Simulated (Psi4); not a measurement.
# U-wB97X/def2-SVPD (core potential) run of CH3Te (SMILES C[Te])

Aim: the vertical electron affinity of CH3Te at U-wB97X/def2-SVPD (core potential), from 2 runs. 

The results are computed with Psi4 1.11.

### Step 1. The molecule

CH3Te has 5 atoms, charge 0, and is taken as a doublet. As SMILES, `C[Te]`. The coordinates come from a PBE0-D4/def2-TZVP relaxation.

Bond lengths: C1–Te2 2.136 Å, C1–H3 1.087 Å, C1–H4 1.087 Å, C1–H5 1.091 Å. Angles: Te2–C1–H3 110.1°, Te2–C1–H4 110.1°, Te2–C1–H5 106.5°, H3–C1–H4 111.4°, H3–C1–H5 109.3°, H4–C1–H5 109.3°.

### Step 2. Energy and gradient at U-wB97X/def2-SVPD (core potential)

input.dat

```
memory 1.6 GB

molecule m {
  0 2
  C
  Te 1 2.136224
  H 1 1.087338 2 110.09674
  H 1 1.087416 3 111.35688 2 -122.36914
  H 1 1.091192 3 109.34716 4 -120.91086
  units angstrom
  symmetry c1
  no_reorient
  no_com
}

set {
  basis def2-SVPD
  reference uks
  puream true
  e_convergence 1e-09
  d_convergence 1e-08
  scf_type pk
  dft_radial_points 99
  dft_spherical_points 590
  maxiter 200
}

e, wfn = gradient("wb97x", return_wfn=True)
oeprop(wfn, "WIBERG_LOWDIN_INDICES", "MULLIKEN_CHARGES", "LOWDIN_CHARGES", title="WB97X")
```

The run is started by

```console
$ psi4 -n 1 input.dat output.dat
```

output.dat:

```text
Psi4 1.11 release

gradient() will perform analytic gradient computation.

   => Loading Basis Set <=

    Name: DEF2-SVPD
    Role: ORBITAL
    Keyword: BASIS

    !!!  WARNING: ECP capability is in beta. Please check occupations closely.  !!!

         ---------------------------------------------------------
                                   SCF
                              UKS Reference
                        1 Threads,   1525 MiB Core
         ---------------------------------------------------------

  ==> Geometry <==

    Molecular point group: c1
    Full point group: C1

    Geometry (in Angstrom), charge = 0, multiplicity = 2:

[... 145 lines left out ...]
                        Total Energy        Delta E     RMS |[F,P]|
[... 6 lines left out ...]
   @UKS iter   5:  -307.90339475195310   -5.03041e-04   4.61952e-05 DIIS
[... 5 lines left out ...]
   @UKS iter  11:  -307.90342747175617   -3.11525e-08   5.85028e-07 DIIS
[... 5 lines left out ...]
   @UKS iter  17:  -307.90342956857904   -5.16726e-08   6.13552e-07 DIIS
[... 5 lines left out ...]
  Energy and wave function converged.
[... 51 lines left out ...]
    Final Occupation by Irrep:
[... 14 lines left out ...]
    Empirical Dispersion Energy =           0.0000000000000000
[... 126 lines left out ...]
    Weights Tolerance      =       1.00E-15
[... 60 lines left out ...]
  Beta Contribution:
  Irrep: 1 Size: 5 x 5

                 1                   2                   3                   4                   5

    1     0.00000000000000     0.76143563766480     0.51461676417510     0.51449317250675     0.50245725279177
    2     0.76143563766480     0.00000000000000     0.08838273873874     0.08841215302659     0.09168022499345
    3     0.51461676417510     0.08838273873874     0.00000000000000     0.08378519641188     0.08579613608893
    4     0.51449317250675     0.08841215302659     0.08378519641188     0.00000000000000     0.08583104871869
    5     0.50245725279177     0.09168022499345     0.08579613608893     0.08583104871869     0.00000000000000

  Atomic Valences:

 #  #
 Irrep: 1
      1:    4.730213506907228
      2:    2.199127798952517
      3:    1.546682901876151
      4:    1.546683922067446
      5:    1.549901870521768

    Psi4 run time: 0:00:24.05
```

Wall time 25 s (1 thread of Intel Xeon 6975P-C (Granite Rapids), shared host); peak memory 0.94 GiB.

### Step 3. The singlet anion at the same level

calc.inp

```
memory 1600 MB

molecule {
  -1 1
  C
  Te 1 r2
  H 1 r3 2 a3
  H 1 r4 3 a4 2 d4
  H 1 r5 3 a5 4 d5

  r2 = 2.136224
  r3 = 1.087338
  a3 = 110.09674
  r4 = 1.087416
  a4 = 111.35688
  d4 = -122.36914
  r5 = 1.091192
  a5 = 109.34716
  d5 = -120.91086
  symmetry c1
  no_reorient
  no_com
}

set globals {
  basis                def2-SVPD
  reference            rks
  puream               true
  e_convergence        1e-09
  d_convergence        1e-08
  scf_type             pk
  dft_radial_points    99
  dft_spherical_points 590
}

e_tot, wfn = gradient("wb97x", return_wfn=True)
oeprop(wfn, "WIBERG_LOWDIN_INDICES", "QUADRUPOLE", "DIPOLE", title="WB97X")
```

The run is started by

```console
$ psi4 calc.inp calc.out -n 1
```

calc.out:

```text
Psi4 1.11 release

gradient() will perform analytic gradient computation.

   => Loading Basis Set <=

    Name: DEF2-SVPD
    Role: ORBITAL
    Keyword: BASIS

    !!!  WARNING: ECP capability is in beta. Please check occupations closely.  !!!

         ---------------------------------------------------------
                                   SCF
                              RKS Reference
                        1 Threads,   1525 MiB Core
         ---------------------------------------------------------

  ==> Geometry <==

    Molecular point group: c1
    Full point group: C1

    Geometry (in Angstrom), charge = -1, multiplicity = 1:

[... 145 lines left out ...]
                        Total Energy        Delta E     RMS |[F,P]|
[... 5 lines left out ...]
   @RKS iter   4:  -307.97105778439186   -5.76928e-03   1.85426e-04 DIIS/ADIIS
[... 4 lines left out ...]
   @RKS iter   9:  -307.97141766401023   -1.96027e-07   5.49843e-07 DIIS
[... 30 lines left out ...]
    Final Occupation by Irrep:
[... 12 lines left out ...]
    DFT Exchange-Correlation Energy =     -18.9270793268996869
[... 18 lines left out ...]
 Dipole Y            :          0.0452621           -0.0518693           -0.0066072
[... 125 lines left out ...]
 Dipole Z            :         23.5559312          -24.0620143           -0.5060831
[... 9 lines left out ...]
 ------------------------------------------------------------------------------------

  Wiberg Bond Indices using Orthogonal Lowdin Orbitals:

  Irrep: 1 Size: 5 x 5

                 1                   2                   3                   4                   5

    1     0.00000000000000     1.76723168529906     1.05204834534670     1.05199254450978     1.04974478711691
    2     1.76723168529906     0.00000000000000     0.19736460356225     0.19744970794949     0.21005484571011
    3     1.05204834534670     0.19736460356225     0.00000000000000     0.17530839516281     0.17725913209687
    4     1.05199254450978     0.19744970794949     0.17530839516281     0.00000000000000     0.17729258372320
    5     1.04974478711691     0.21005484571011     0.17725913209687     0.17729258372320     0.00000000000000

  Atomic Valences:

 #  #
 Irrep: 1
      1:    4.921017362272453
      2:    2.372100842520916
      3:    1.601980476168638
      4:    1.602043231345284
      5:    1.614351348647100

    Psi4 run time: 0:00:11.99
```

It took 13 s on 1 thread of Intel Xeon 6975P-C (Granite Rapids), shared host; peak memory 0.94 GiB.

### Step 4. Outcome

At U-wB97X/def2-SVPD (core potential):

```
                                         quantity          value
                      doublet CH3Te: total energy  -307.90343 Eh
                     doublet CH3Te: dipole moment         1.24 D
doublet CH3Te: HOMO energy (highest over α and β)       -8.03 eV
 doublet CH3Te: LUMO energy (lowest over α and β)       -2.05 eV
                              doublet CH3Te: ⟨S²⟩          0.753
          doublet CH3Te: largest force on an atom     0.311 eV/Å
                      singlet anion: total energy  -307.97142 Eh
                       singlet anion: HOMO energy       -2.01 eV
                       singlet anion: LUMO energy        4.97 eV
                     singlet anion: HOMO–LUMO gap        6.98 eV
          singlet anion: largest force on an atom     0.965 eV/Å
vertical electron affinity (to the singlet anion)       1.850 eV
```

**Reading.** At fixed nuclei the extra electron is bound by 1.85 eV (179 kJ/mol). The largest force (doublet CH3Te) is 0.31 eV/Å: the shape isn't a stationary point for this species at this level.
